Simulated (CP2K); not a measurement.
**C2H4AlN (SMILES N#C[CH2][AlH2]), run twice**

Aim: the energy of C2H4AlN at PM3.

The calculation is run with CP2K 2026.2.

1 further run of the same task is left out (set aside as unsound or not needed).

## 1. Starting point

C2H4AlN has 8 atoms, charge 0, and is taken as a singlet. As SMILES, `N#C[CH2][AlH2]`. The shape comes from GFN2-xTB, which is rough for such elements, and wasn't checked as a minimum.

Bond lengths: N1–C2 1.150 Å, C2–C3 1.436 Å, C3–Al4 2.017 Å, C3–H5 1.096 Å, C3–H6 1.096 Å, Al4–H7 1.541 Å, Al4–H8 1.542 Å. Angles: N1–C2–C3 175.5°, C2–C3–Al4 87.0°, C2–C3–H5 109.0°, C2–C3–H6 109.1°, Al4–C3–H5 119.6°, Al4–C3–H6 120.1°, C3–Al4–H7 121.4°, C3–Al4–H8 120.9°, H5–C3–H6 108.9°, H7–Al4–H8 117.6°.

## 2. First attempt

molecule.xyz

```xyz
8

N     -1.065280     1.064710     1.651110
C     -0.193280     0.839600     0.936010
C     -1.390490    -0.632200    -1.812170
Al    -0.436660    -0.935720    -0.682840
H      1.729710     0.173350     0.554050
H      1.076100     1.343460    -0.622190
H     -1.440490    -0.632200    -1.812170
H     -0.503230    -2.328300    -0.024430
```

calc.inp

```
&GLOBAL
    PROJECT_NAME calc
    RUN_TYPE ENERGY
    PRINT_LEVEL MEDIUM
&END GLOBAL

&FORCE_EVAL
    METHOD QS
    &DFT
        CHARGE 0
        MULTIPLICITY 1
        &QS
            METHOD PM3
            EPS_DEFAULT 1.0E-10
            &SE
                &COULOMB
                    CUTOFF [angstrom] 50
                    RC_RANGE [angstrom] 0
                &END COULOMB
                &EXCHANGE
                    CUTOFF [angstrom] 50
                    RC_RANGE [angstrom] 0
                &END EXCHANGE
            &END SE
        &END QS
        &POISSON
            PERIODIC NONE
            POISSON_SOLVER ANALYTIC
        &END POISSON
        &SCF
            SCF_GUESS ATOMIC
            EPS_SCF 1.0E-07
            MAX_SCF 94
            ADDED_MOS 2
            &DIAGONALIZATION
                ALGORITHM STANDARD
            &END DIAGONALIZATION
            &MIXING
                METHOD DIRECT_P_MIXING
                ALPHA 0.4
            &END MIXING
        &END SCF
        &PRINT
            &MOMENTS
                PERIODIC F
                REFERENCE COM
                MAX_MOMENT 1
            &END MOMENTS
            &MO ON
                ENERGIES T
                OCCUPATION_NUMBERS T
                NDIGITS 6
                &EACH
                    QS_SCF 0
                &END EACH
                ADD_LAST NUMERIC
            &END MO
            &HIRSHFELD OFF
            &END HIRSHFELD
        &END PRINT
    &END DFT
    &SUBSYS
        &CELL
            ABC [angstrom] 13.2 13.7 13.5
            PERIODIC NONE
        &END CELL
        &TOPOLOGY
            COORD_FILE_NAME molecule.xyz
            COORD_FILE_FORMAT XYZ
            &CENTER_COORDINATES
            &END CENTER_COORDINATES
        &END TOPOLOGY
    &END SUBSYS
&END FORCE_EVAL
```

Started as:

```sh
OMP_NUM_THREADS=1 cp2k.psmp -i calc.inp -o calc.out
```

The log of the run:

```text
CP2K| version string:                                       CP2K version 2026.2
[...]
 GLOBAL| Method name                                                        CP2K
[...]
 GLOBAL| Run type                                                         ENERGY
[...]
                             - Atoms:                                          8
[...]
                             - Spherical basis functions:                     20
[...]
 *** WARNING in particle_methods.F:720 :: The distance between the atoms 3 ***
 *** and 7 is only 0.050 angstrom and thus smaller than the threshold of   ***
 *** 0.500 angstrom                                                        ***
[...]
 Number of electrons:                                                         20
[...]
     1 P_Mix/Diag. 0.40E+00    0.0     0.89619357       -10.6482768320 -1.06E+01
[...]
    91 DIIS/Diag.  0.60E-07    0.0     0.00000010       -15.1595617428 -5.33E-14
  *** SCF run converged in    91 steps ***
  Core-core repulsion energy [eV]:                            956.87826675077554
  Core Hamiltonian energy [eV]:                              -751.25000104628884
  Two-electron integral energy [eV]:                        -1236.28183877014703
  Electronic energy [eV]:                                   -1369.39092043136225
  Total energy [eV]:                                         -412.51265368058688
  Atomic reference energy [eV]:                               511.43722015666367
  Heat of formation [kcal/mol]:                              2281.25487771483995
[...]
 SE_DIPOLE| Moment [Debye]          0.36848131       2.83302040       6.25240012
 SE_DIPOLE| Derivative [a.u.]       0.00000000       0.00000000       0.00000000
 ENERGY| Total FORCE_EVAL ( QS ) energy [hartree]            -15.159561742803326
[...]
```

Wall time 1.5 s (1 thread of Intel Xeon Platinum 8259CL at 2.50GHz (Skylake/Cascade Lake), shared host); peak memory 0.18 GiB.

## 3. What went wrong

The run finished; that doesn't make the result usable.

What is wrong: two atoms lie on top of or far too near each other. As the program read them, the closest atoms are 0.05 Å apart, against 1.10 Å in the sound input.

## 4. Second attempt

molecule.xyz: that of step 2 with these lines changed.

```diff
@@ -4,3 +4,3 @@
 C     -0.193280     0.839600     0.936010
-C     -1.390490    -0.632200    -1.812170
+C      0.833140     0.475100     0.000460
 Al    -0.436660    -0.935720    -0.682840
```

molecule.inp

```
&GLOBAL
  PROJECT molecule
  RUN_TYPE ENERGY
  PRINT_LEVEL MEDIUM
&END

&FORCE_EVAL
  METHOD QS
  &DFT
    CHARGE 0
    MULTIPLICITY 1
    &QS
      METHOD PM3
      EPS_DEFAULT 1.0E-10
      &SE
        &COULOMB
          CUTOFF [angstrom] 50
          RC_RANGE [angstrom] 0
        &END
        &EXCHANGE
          CUTOFF [angstrom] 50
          RC_RANGE [angstrom] 0
        &END
      &END
    &END
    &POISSON
      PERIODIC NONE
      POISSON_SOLVER ANALYTIC
    &END
    &SCF
      SCF_GUESS ATOMIC
      EPS_SCF 1.0E-07
      MAX_SCF 150
      ADDED_MOS 2
      &DIAGONALIZATION
        ALGORITHM STANDARD
      &END
      &MIXING
        METHOD DIRECT_P_MIXING
        ALPHA 0.4
      &END
    &END
    &PRINT
      &MOMENTS
        PERIODIC F
        REFERENCE COM
        MAX_MOMENT 1
      &END
      &MO ON
        ENERGIES T
        OCCUPATION_NUMBERS T
        NDIGITS 6
        &EACH
          QS_SCF 0
        &END
        ADD_LAST NUMERIC
      &END
      &HIRSHFELD OFF
      &END
    &END
  &END
  &SUBSYS
    &CELL
      ABC [angstrom] 13.2 13.7 13.5
      PERIODIC NONE
    &END
    &TOPOLOGY
      COORD_FILE_NAME molecule.xyz
      COORD_FILE_FORMAT XYZ
      &CENTER_COORDINATES
      &END
    &END
  &END
&END
```

Started as:

```sh
OMP_NUM_THREADS=1 cp2k.psmp -i molecule.inp -o molecule.out
```

The log of the run:

```text
CP2K| version string:                                       CP2K version 2026.2
[...]
 GLOBAL| Method name                                                        CP2K
[...]
 GLOBAL| Run type                                                         ENERGY
[...]
                             - Atoms:                                          8
[...]
                             - Spherical basis functions:                     20
[...]
 Number of electrons:                                                         20
[...]
     1 P_Mix/Diag. 0.40E+00    0.0     0.86579062       -13.5401920796 -1.35E+01
[...]
    27 DIIS/Diag.  0.66E-07    0.0     0.00000009       -18.6470803238 -3.91E-14
  *** SCF run converged in    27 steps ***
  Core-core repulsion energy [eV]:                            961.47320088187394
  Core Hamiltonian energy [eV]:                              -768.25324855252757
  Two-electron integral energy [eV]:                        -1401.26562564646929
  Electronic energy [eV]:                                   -1468.88606137576221
  Total energy [eV]:                                         -507.41286049388827
  Atomic reference energy [eV]:                               511.43722015666367
  Heat of formation [kcal/mol]:                                92.80394584903614
[...]
 SE_DIPOLE| Moment [Debye]         -2.04243306       0.53400023       1.68262673
 SE_DIPOLE| Derivative [a.u.]       0.00000000       0.00000000       0.00000000
 ENERGY| Total FORCE_EVAL ( QS ) energy [hartree]            -18.647080323760619
[...]
```

It took 1.4 s on 1 thread of Intel Xeon Platinum 8259CL at 2.50GHz (Skylake/Cascade Lake), shared host; peak memory 0.18 GiB.

## 5. Results

Level: PM3.

| quantity | value |
| --- | --- |
| total energy | -18.64708 Eh |
| dipole moment | 2.70 D |
| HOMO energy | -10.90 eV |
| LUMO energy | -2.41 eV |
| HOMO–LUMO gap | 8.48 eV |
| heat of formation | 92.8 kcal/mol |

What this shows: The first attempt's energy was +94.900 eV off this one.
